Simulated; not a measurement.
The system is GdO.

```xyz
2
Lattice="2.8018 0.0000 0.0000 0.0000 2.8018 0.0000 0.0000 0.0000 2.8018" Properties=species:S:1:pos:R:3 pbc="T T T"
Gd    0.0000    0.0000    0.0000
O     1.4009    1.4009    1.4009
```

The cell comes from a database or a generator and needn't be the stable form of this composition.

Base run:

```yaml
Program: an electronic-structure code
Functional: r2SCAN
Potentials_or_basis: built-in PAW
Cutoff: 500 eV
Density_cutoff: 2000 eV
k_mesh: 9 × 9 × 9
Occupations: fermi-dirac, width 0.05 eV
Spin: collinear spin, ferromagnetic start
Starting_moments: "[7.0, 0.0] μB"
Hubbard_terms: Gd f U = 6 eV
```

Its results: band gap on the k mesh none (metal or under the smearing width); pressure 53.6 GPa; net moment 7.60 μB per cell; site moments Gd +7.19; O -0.02 μB.

Q: After a change of settings the same cell gave: band gap on the k mesh none (metal or under the smearing width); pressure 52.7 GPa; net moment 7.60 μB per cell; site moments Gd +7.18; O -0.01 μB. Which change was it?
A. functional from r2SCAN to PBE; cutoff from 500 eV to 420 eV; density cutoff from 2000 eV to 1680 eV; hubbard terms from Gd f U = 6 eV to none; hubbard projectors from ortho-atomic (the default) to none
B. hubbard terms from Gd f U = 6 eV to Gd f U = 8 eV
C. hubbard terms from Gd f U = 6 eV to Gd f U = 4 eV

A: C.

Caveats: the magnetic or orbital state may not be the lowest; the pressure on the cell as given is tens of GPa; spin-orbit coupling is left out, which moves the levels of the heavy elements; a cell with one magnetic atom can't hold antiferromagnetic order, which such compounds often take; the PAW data sets come from PBE, with cores solved anew for the run's functional, which leaves a small shift of forces and pressure.

Not every run made on this cell is shown here.

Run times: 7 timed runs behind this (inputs of 2 atoms) took 3 to 8.5 s of wall time each (median 8 s), on 2 threads of Arm Neoverse V2. Of these: PBE band structure, 3 s. Launch command: `dft run input.yaml --threads 2 --pin off --max-ram 5632MiB --backend cpu --events-out ev --progress --plain --runs-dir out`. The hosts were shared with other jobs. The program was a development build.
